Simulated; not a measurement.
# Eu (P6_3/mmc): compression over a wide range, part 2 of 4

Aim: energy and pressure of Eu (P6_3/mmc) over a wide range of volumes, and a fit. The run doesn't test whether this is the element's stable form.

DFT PBE, scalar-relativistic, plane waves, PAW.

## Step 3: Volume × 1.04

Input file input.yaml:

```yaml
crystal:
  lattice:
    - [3.9760799209, -2.9e-09, 0.0]
    - [-1.9880399579, 3.4433862204, 0.0]
    - [0.0, 0.0, 6.3747022177]
  atoms:
    - { symbol: Eu, position: [0.3333333333, 0.6666666667, 0.25], spin: 7.9 }
    - { symbol: Eu, position: [0.6666666667, 0.3333333333, 0.75], spin: 7.9 }
basis:
  ecutwfc: 420
  ecutrho_ratio: 4
kpoints:
  mp_grid: { grid: [14, 14, 8] }
hamiltonian:
  xc: pbe
scf:
  occupations: { method: gaussian, width: 0.05 }
output:
  forces: true
  stress: true
  eigenvalues: true
  populations: true
magnetization:
  spin_polarized: true
relax:
  f_tol: 0.01
  max_steps: 40
  cell: { stress_tol: 0.1, fix: [volume] }
```

Run with:

```console
$ dft run input.yaml --threads 2 --pin off --max-ram 5120MiB --backend cpu --events-out ev --progress --plain --runs-dir out
```

Standard output:

```text
Warning: where an SCF of this run starts from atoms to list the orders of its open shells, Eu (sites 0, 1, from 0) starts with 6.32 μB on its 4f shell and 0.68 μB on its 5d shell, in the place of the 7.90 μB that the deck gives it: its open shells can hold no more by Hund's first rule. To start from spheres of the given moment, type scf.initial_density.shell_occupations: []
Warning: RAYON_NUM_THREADS=2 ignored (pool sized by the plan → 2); use --threads N
Eu: projections on atomic orbitals take those of the free atom [Kr 4d10] 4f7 5s2 5p6 5d0 6s2, of charge +0.00 (hamiltonian.pseudopotentials.projection_atoms); the dataset's partial waves leave at most 1.0e-3 of an orbital's norm unspanned inside its sphere
Engine: dft, x86_64-unknown-linux-gnu
Pseudopotentials: kind: paw
Pseudopotential: Eu, paw, valence charge 17, recommended cutoff 420 eV (normal), Eu.paw
Functional definition: PBE
  parameter kappa = 0.804
  parameter beta = 0.06672455060314922
  exchange = pbe_x(kappa = kappa, mu = beta*pi^2/3)
  correlation = pbe_c(beta = beta)
Crystal: 2 atoms, lattice volume = 87.277 Å³
Basis set: ecut = 420 eV, 1725 PW (Γ), exchange–correlation on 54×54×90 points (8 copies of the dense FFT grid, shifted against one another)
Bands: 30, of which v1, the nominal top of the filled ones, is band 17 counted from 1 (16 counted from 0)
Symmetry: 24 space group operations
Space group: P63/mmc (ITA 194), of the structure as read, at distance tolerance 4.4e-5 Å
Magnetic group: BNS 194.263 (UNI 1493), of the structure as read, at distance tolerance 4.4e-5 Å
k-points: 120 of 1568
Non-local potential: Eu, projectors of the file, l = 0: 3, l = 1: 2, l = 2: 2, l = 3: 3
PAW form: soft (Blöchl's): semilocal exchange-correlation on the pseudo side does not see the compensation charge
PAW one-centre angular grid: Eu, 590 points (default); XC on 64 Gauss nodes
Initial density: superposition of atomic densities (chi_scale 0.1, normalization cell)
Starting moments: Σ|m| = 15.8 μB on 2 of 2 sites
Initial wavefunctions: pseudopotential atomic-orbital guess
Functional: x = pbe(κ = 0.804, μ = 0.2195149727645171), c = pbe(β = 0.06672455060314922)
iter 1 solved again at ethr=1.78e-3 eV; its pass at ethr=3.10e-3 eV (dr2=6.06e-1 eV) is discarded
SCF iter   1: F=—  HF=-17530.991886 eV  |F-HF|=—  |Δ(HF+E_count)|=         —  Δρ=4.59e-2 (↑4.59e-2 ↓1.91e-2)  dr2=6.10e-1  dr2_m=8.04e-1  M=14.549 μB ∫|m|=14.549 μB  β_m=0.30  ethr=1.78e-3  ⟨swp⟩=1.0  Hψ=32700  notcnv=0
Mixer restart at iter 1: flushing history
preconditioner: auto → Kerker (q_TF=auto, 2.332 Å⁻¹)  [metal: Δε(μ)=0.000 eV  Ē_g=11.583 eV  σ=0.050 eV  W_gap=0.00  n_scr=22 (ndim 8)  ℏωp=21.8 eV  f_vac=0.000  D(μ)=9.78/eV (n_scr^D=134)]
spin=Collinear: Kerker preconditioning applied to the charge; magnetization (m = ρ↑ − ρ↓) channel mixes plain (no charge-response kernel on spin).
SCF iter   2: F=—  HF=-17531.601298 eV  |F-HF|=—  |Δ(HF+E_count)|=   6.09e-1  Δρ=2.87e-2 (↑2.87e-2 ↓1.34e-2)  dr2=2.01e-1  dr2_m=3.40e-1  M=14.591 μB ∫|m|=14.591 μB  β_m=0.47  ethr=1.78e-3  ⟨swp⟩=3.2  Hψ=15033  notcnv=0
SCF iter   3: F=—  HF=-17532.409598 eV  |F-HF|=—  |Δ(HF+E_count)|=   8.08e-1  Δρ=1.58e-2 (↑1.58e-2 ↓4.25e-3)  dr2=1.25e-1  dr2_m=7.38e-2  M=14.769 μB ∫|m|=14.769 μB  β_m=0.69  ethr=5.92e-4  ⟨swp⟩=3.3  Hψ=17979  notcnv=0  defer=101
SCF iter   4: F=—  HF=-17532.906379 eV  |F-HF|=—  |Δ(HF+E_count)|=   4.97e-1  Δρ=5.71e-3 (↑5.71e-3 ↓2.70e-3)  dr2=6.61e-2  dr2_m=3.99e-3  M=15.008 μB ∫|m|=15.008 μB  β_m=0.84  ethr=3.69e-4  ⟨swp⟩=3.5  Hψ=18425  notcnv=0  defer=118
SCF iter   5: F=—  HF=-17532.982174 eV  |F-HF|=—  |Δ(HF+E_count)|=   7.58e-2  Δρ=9.95e-4 (↑9.95e-4 ↓9.13e-4)  dr2=3.37e-3  dr2_m=1.37e-4  M=15.092 μB ∫|m|=15.092 μB  β_m=0.92  ethr=1.95e-4  ⟨swp⟩=3.5  Hψ=18847  notcnv=0  defer=156
SCF iter   6: F=—  HF=-17532.983965 eV  |F-HF|=—  |Δ(HF+E_count)|=   1.79e-3  Δρ=6.41e-4 (↑6.41e-4 ↓3.44e-4)  dr2=9.58e-4  dr2_m=8.35e-5  M=15.072 μB ∫|m|=15.072 μB  β_m=0.96  ethr=9.91e-6  ⟨swp⟩=2.0  Hψ=14285  notcnv=0  defer=205
SCF iter   7: F=—  HF=-17532.984188 eV  |F-HF|=—  |Δ(HF+E_count)|=   2.22e-4  Δρ=1.14e-4 (↑1.14e-4 ↓8.59e-5)  dr2=1.87e-5  dr2_m=4.91e-6  M=15.077 μB ∫|m|=15.077 μB  β_m=0.98  ethr=2.82e-6  ⟨swp⟩=2.0  Hψ=13077  notcnv=0  defer=207
SCF iter   8: F=—  HF=-17532.980067 eV  |F-HF|=—  |Δ(HF+E_count)|=   4.12e-3  Δρ=3.25e-5 (↑3.09e-5 ↓3.25e-5)  dr2=1.44e-6  dr2_m=5.74e-7  M=15.085 μB ∫|m|=15.085 μB  β_m=0.99  ethr=5.51e-8  ⟨swp⟩=2.3  Hψ=11892  notcnv=0  defer=208
SCF iter   9: F=—  HF=-17532.980075 eV  |F-HF|=—  |Δ(HF+E_count)|=   8.02e-6  Δρ=2.32e-5 (↑2.32e-5 ↓1.25e-5)  dr2=7.78e-7  dr2_m=1.29e-7  M=15.089 μB ∫|m|=15.089 μB  β_m=1.00  ethr=4.24e-9  ⟨swp⟩=2.3  Hψ=10452  notcnv=0  defer=208
SCF iter  10: F=—  HF=-17532.980076 eV  |F-HF|=—  |Δ(HF+E_count)|=   6.56e-7  Δρ=2.31e-5 (↑2.31e-5 ↓5.04e-6)  dr2=4.99e-7  dr2_m=1.11e-7  M=15.090 μB ∫|m|=15.090 μB  β_m=1.00  ethr=2.29e-9  ⟨swp⟩=2.1  Hψ=11377  notcnv=0  defer=207
SCF iter  11: F=—  HF=-17532.980076 eV  |F-HF|=—  |Δ(HF+E_count)|=   5.04e-7  Δρ=1.07e-5 (↑1.07e-5 ↓2.24e-6)  dr2=9.94e-8  dr2_m=2.34e-8  M=15.090 μB ∫|m|=15.090 μB  β_m=1.00  ethr=1.47e-9  ⟨swp⟩=2.0  Hψ=10758  notcnv=0  defer=208
SCF iter  12: F=—  HF=-17532.980076 eV  |F-HF|=—  |Δ(HF+E_count)|=   1.64e-7  Δρ=3.51e-6 (↑3.51e-6 ↓9.16e-7)  dr2=1.07e-8  dr2_m=2.48e-9  M=15.090 μB ∫|m|=15.090 μB  β_m=0.96  ethr=2.92e-10  ⟨swp⟩=2.0  Hψ=11285  notcnv=0  defer=208
iter 13 did not close the SCF: its close was put off until two iterations running show no level that it waits for move by more than its bar (scf_convergence_deferred on its scf_iter line)
SCF iter  13: F=-17532.980077 eV  HF=-17532.980077 eV  |F-HF|=6.77e-10  |Δ(HF+E_count)|=   9.11e-9  Δρ=4.51e-7 (↑4.51e-7 ↓3.87e-7)  dr2=7.95e-11  dr2_m=1.11e-10  M=15.090 μB ∫|m|=15.090 μB  β_m=0.98  ethr=3.16e-11  ⟨swp⟩=6.0  Hψ=26993  notcnv=0
iter 14 did not close the SCF: its close was put off until two iterations running show no level that it waits for move by more than its bar (scf_convergence_deferred on its scf_iter line)
SCF iter  14: F=-17532.980077 eV  HF=-17532.980077 eV  |F-HF|=1.44e-9  |Δ(HF+E_count)|=   1.47e-9  Δρ=1.49e-6 (↑1.49e-6 ↓1.43e-7)  dr2=1.67e-9  dr2_m=4.48e-10  M=15.090 μB ∫|m|=15.090 μB  β_m=0.99  ethr=1.00e-12  ⟨swp⟩=1.0  Hψ=18862  notcnv=0
SCF iter  15: F=-17532.980077 eV  HF=-17532.980077 eV  |F-HF|=1.89e-10  |Δ(HF+E_count)|=  1.35e-10  Δρ=5.28e-7 (↑5.28e-7 ↓4.51e-8)  dr2=2.16e-10  dr2_m=5.64e-11  M=15.090 μB ∫|m|=15.090 μB  ethr=1.00e-12  ⟨swp⟩=1.0  Hψ=18474  notcnv=0
SCF 1 converged in 15 iterations: F = -17532.980077 eV  dr2 = 2.16e-10
relax step   1: F+E_penalty+E_count = -17532.98007650 eV  Δ(F+E_penalty+E_count) = +0.000e0 eV  max|allowed force component| = 3.238e-17 eV/Å  Δτ_max = 0.0000 Å  P = -0.527 GPa  Ω = 87.277 Å³  fix = [volume]  reactions: volume -0.527 GPa  (15 SCF iters, dr2 threshold 1.00e-7 eV, accepted)
Initial density: handed on by an earlier stage of this run
Starting moments: Σ|m| = 15.8 μB on 2 of 2 sites; this step starts from the density that it was given
Initial wavefunctions: pseudopotential atomic-orbital guess (no wavefunctions were taken with the density)
iter 1 solved again at ethr=4.25e-8 eV; its pass at ethr=3.10e-3 eV (dr2=1.45e-5 eV) is discarded
SCF iter   1: F=—  HF=-17532.980076 eV  |F-HF|=—  |Δ(HF+E_count)|=         —  Δρ=2.02e-7 (↑1.97e-7 ↓2.02e-7)  dr2=2.89e-11  dr2_m=1.53e-11  M=15.090 μB ∫|m|=15.090 μB  β_m=0.65  ethr=4.25e-8  ⟨swp⟩=4.0  Hψ=51656  notcnv=0
eigensolver tolerance schedule: the retry pair's looser diagonalisation over-reported the residual by 500183.69 of it (diagonalisation noise at an unbounded share of the residual, at the tolerance the schedule requests for it); recorded, not acted on — ethr = c·dr2/N_el stays at c = 1.0e-1
preconditioner: auto → Kerker (q_TF=auto, 2.332 Å⁻¹)  [metal: Δε(μ)=0.005 eV  Ē_g=11.184 eV  σ=0.050 eV  W_gap=0.05  n_scr=22 (ndim 8)  ℏωp=21.8 eV  f_vac=0.000  D(μ)=3.09/eV (n_scr^D=22)]
spin=Collinear: Kerker preconditioning applied to the charge; magnetization (m = ρ↑ − ρ↓) channel mixes plain (no charge-response kernel on spin).
SCF iter   2: F=—  HF=-17532.980077 eV  |F-HF|=—  |Δ(HF+E_count)|=   2.26e-7  Δρ=2.53e-7 (↑2.53e-7 ↓1.35e-7)  dr2=6.63e-11  dr2_m=4.95e-12  M=15.090 μB ∫|m|=15.090 μB  β_m=0.30  ethr=1.00e-12  ⟨swp⟩=4.5  Hψ=18334  notcnv=0
SCF iter   3: F=—  HF=-17532.980077 eV  |F-HF|=—  |Δ(HF+E_count)|=  1.09e-11  Δρ=3.79e-7 (↑3.79e-7 ↓9.32e-8)  dr2=1.31e-10  dr2_m=1.97e-11  M=15.090 μB ∫|m|=15.090 μB  β_m=0.55  ethr=1.00e-12  ⟨swp⟩=1.0  Hψ=7200  notcnv=0
SCF iter   4: F=-17532.980077 eV  HF=-17532.980077 eV  |F-HF|=4.73e-11  |Δ(HF+E_count)|=  1.09e-11  Δρ=2.54e-7 (↑2.54e-7 ↓4.41e-8)  dr2=5.70e-11  dr2_m=1.07e-11  M=15.090 μB ∫|m|=15.090 μB  ethr=1.00e-12  ⟨swp⟩=3.7  Hψ=23104  notcnv=0
SCF 2 converged in 4 iterations: F = -17532.980077 eV  dr2 = 5.70e-11
relax step   2: F+E_penalty+E_count = -17532.98007650 eV  Δ(F+E_penalty+E_count) = -1.419e-10 eV  max|allowed force component| = 3.701e-17 eV/Å  Δτ_max = 0.0000 Å  P = -0.527 GPa  Ω = 87.277 Å³  fix = [volume]  reactions: volume -0.527 GPa  stress off target by 1.92e-2 GPa on what of the cell is left free  SCF on the basis re-selected at this cell (its energy is not comparable with the rows above)  (4 SCF iters)
basis re-selected at this cell: Δ(F+E_penalty+E_count) = -1.419e-10 eV, ΔP = -0.000 GPa vs the last step (what re-selecting the basis moved, of the pressure what is left beyond the Pulay correction that the steps carried, after the strain that the cell walked since its last selection, with what the two solves' SCF thresholds leave and, on support functions, any second-order correction that the steps lacked; it is no measure of the basis error at this ecutwfc). This SCF's stress stands 1.92e-2 GPa from its target on what of the cell is left free (relax.cell.stress_tol is 1.00e-1 GPa) and its largest allowed force component is 3.70e-17 eV/Å (relax.f_tol is 1.00e-2 eV/Å): within both
SCF converged after 4 iterations
Magnetization: 15.0901 μB (24.5451 up, 9.4549 down)
Absolute magnetization: 15.0901 μB (∫|ρ↑−ρ↓|, with the PAW one-centre terms)
Spin contamination: 0.0080 ħ² per cell (⟨S²⟩ above its minimum at these occupations)
Per-site moments (μB) at R_I (Å): [(7.189421882808881, 1.6202874123043423), (7.189421882808879, 1.6202874123043423)]
Free energy (F): -17532.980077 eV
Harris-Foulkes:  -17532.980077 eV  (|F-HF|=4.73e-11)
Internal energy: -17532.976212 eV  (E = F + TS)
E sigma→0 (E₀):  -17532.978144 eV
Entropy (-TS):   -0.003864 eV (-1.932 meV/atom)
Fermi energy:    8.680081 eV
--- Per-component energies (eV) ---
  E_band       = -105.223562
  E_kinetic    = 700.698293
  E_local      = -4371.323845  (includes V_loc(G=0)·N_el)
  E_nonlocal   = 946.711515
  E_hartree    = 1733.292752
  E_xc         = -353.041191
  E_vxc        = -403.799978  (∫ρ·V_xc dr)
  E_paw        = -12775.618789  (= ΣΔE_a)
  E_vpaw       = -444.094442  (= ΣTr[D̂ρ^β])
  E_aug_tail   = -0.000000  (compensation charges beyond the density's cutoff)
  E_ewald      = -3413.694947
  E_smearing   = -0.003864  (= −TS)
  E_closure    = 0.000000  (closes the sum)
  Σ components = -17532.980077   (vs F -17532.980077, Δ=0.00e0)
--- Forces (eV/Å), atoms counted from 1 ---
  atom   1  Eu    -0.00000000    -0.00000000    -0.00000000
  atom   2  Eu     0.00000000     0.00000000     0.00000000
  max |Σ_I F_I| component: 9.25e-18 eV/Å
--- Stress (GPa, compression-positive) ---
       -0.517518      -0.000000       0.000000
        0.000000      -0.517518      -0.000000
        0.000000      -0.000000      -0.546310
  P = ⅓ Tr σ = -0.5271 GPa (-5.271 kbar)
--- Band table (eV; the first three rows and the last of 240) ---
  k-point 0 ↑: bands = ["-32.8940", "-32.8645", "-11.8779", "-11.5333", "-11.5333", "-11.4744", "-11.4744", "-11.4671", "4.3401", "6.9353", "8.1545", "8.1689", "8.2005", "8.2276", "8.2276", "8.2321", "8.2335", "8.2335", "8.2640", "8.2640", "8.2980", "8.2980", "8.3341", "8.3397", "9.2786", "10.4602", "10.4602", "10.5873", "10.9862", "10.9862"]
  k-point 1 ↑: bands = ["-32.8929", "-32.8656", "-11.8630", "-11.5310", "-11.5310", "-11.4835", "-11.4766", "-11.4766", "4.4253", "6.8380", "8.1476", "8.1734", "8.1776", "8.2147", "8.2147", "8.2415", "8.2503", "8.2503", "8.2515", "8.2515", "8.3108", "8.3108", "8.3343", "8.3395", "9.2626", "10.4125", "10.4125", "10.5021", "10.9145", "10.9145"]
  k-point 2 ↑: bands = ["-32.8897", "-32.8688", "-11.8204", "-11.5300", "-11.5247", "-11.5247", "-11.4830", "-11.4830", "4.6737", "6.5391", "8.1352", "8.1372", "8.1929", "8.2052", "8.2052", "8.2304", "8.2304", "8.2452", "8.2759", "8.2759", "8.3263", "8.3263", "8.3349", "8.3389", "9.2814", "10.2728", "10.3412", "10.3412", "10.7432", "10.7432"]
  k-point 119 ↓: bands = ["-29.6991", "-29.6991", "-9.4366", "-9.4366", "-9.3111", "-9.3111", "-9.1134", "-9.1134", "9.1074", "9.1074", "9.6001", "9.6001", "10.1636", "10.1636", "12.0155", "12.0155", "12.6626", "12.6626", "12.8912", "12.8912", "13.0268", "13.0268", "13.0485", "13.0485", "13.0637", "13.0637", "13.0942", "13.0942", "13.3989", "13.3989"]
--- Relaxed structure (1 steps of the walk, 1 accepted, 1 SCFs on fresh bases) ---
  F+E_penalty+E_count = -17532.98007650 eV   max|allowed force component| = 3.701e-17 eV/Å   (the final SCF, on the basis selected at the relaxed cell)
  cell:  # Å, volume = 87.2772 Å³
    - [3.9760799208846302, -2.922243111003038e-9, 0.0]
    - [-1.9880399579115782, 3.4433862204244323, 0.0]
    - [0.0, 0.0, 6.3747022177]
  atoms:
    - { symbol: Eu, position: [0.33333333333333326, 0.6666666666666664, 0.24999999999999994] }
    - { symbol: Eu, position: [0.6666666666666665, 0.3333333333333332, 0.7499999999999999] }
--- Löwdin populations: 2 sites ---
  site symbol       q [e]    m [muB]
     0     Eu     16.9711     7.5283
     1     Eu     16.9711     7.5283
  spilling = 0.001698 (of n_electrons = 34.000000)
```

It took 36 s on 2 threads of Intel Xeon 6975P-C (Granite Rapids), shared host; peak memory 0.74 GiB.

Step by step:

| step | energy from step 1 (meV/atom) | largest force component (eV/Å) | pressure (GPa) | volume (Å³/atom) |
| --- | --- | --- | --- | --- |
| 1 | 0.0 | 0.000 | -0.53 | 43.639 |
| 2 | 0.0 | 0.000 | -0.53 | 43.639 |

Step 1 is the start. Step 2 repeats the geometry before it on a plane-wave basis chosen anew for the final cell, which leaves the energy as it was. The run keeps the 24 symmetry operations that it found, so it can't reach a distortion that breaks them.

In short: volume 43.639 Å³/atom, pressure -0.53 GPa, no gap, moments in the atoms' spheres Eu 7.19 μB.

(Part 2 of 4 ends here.)
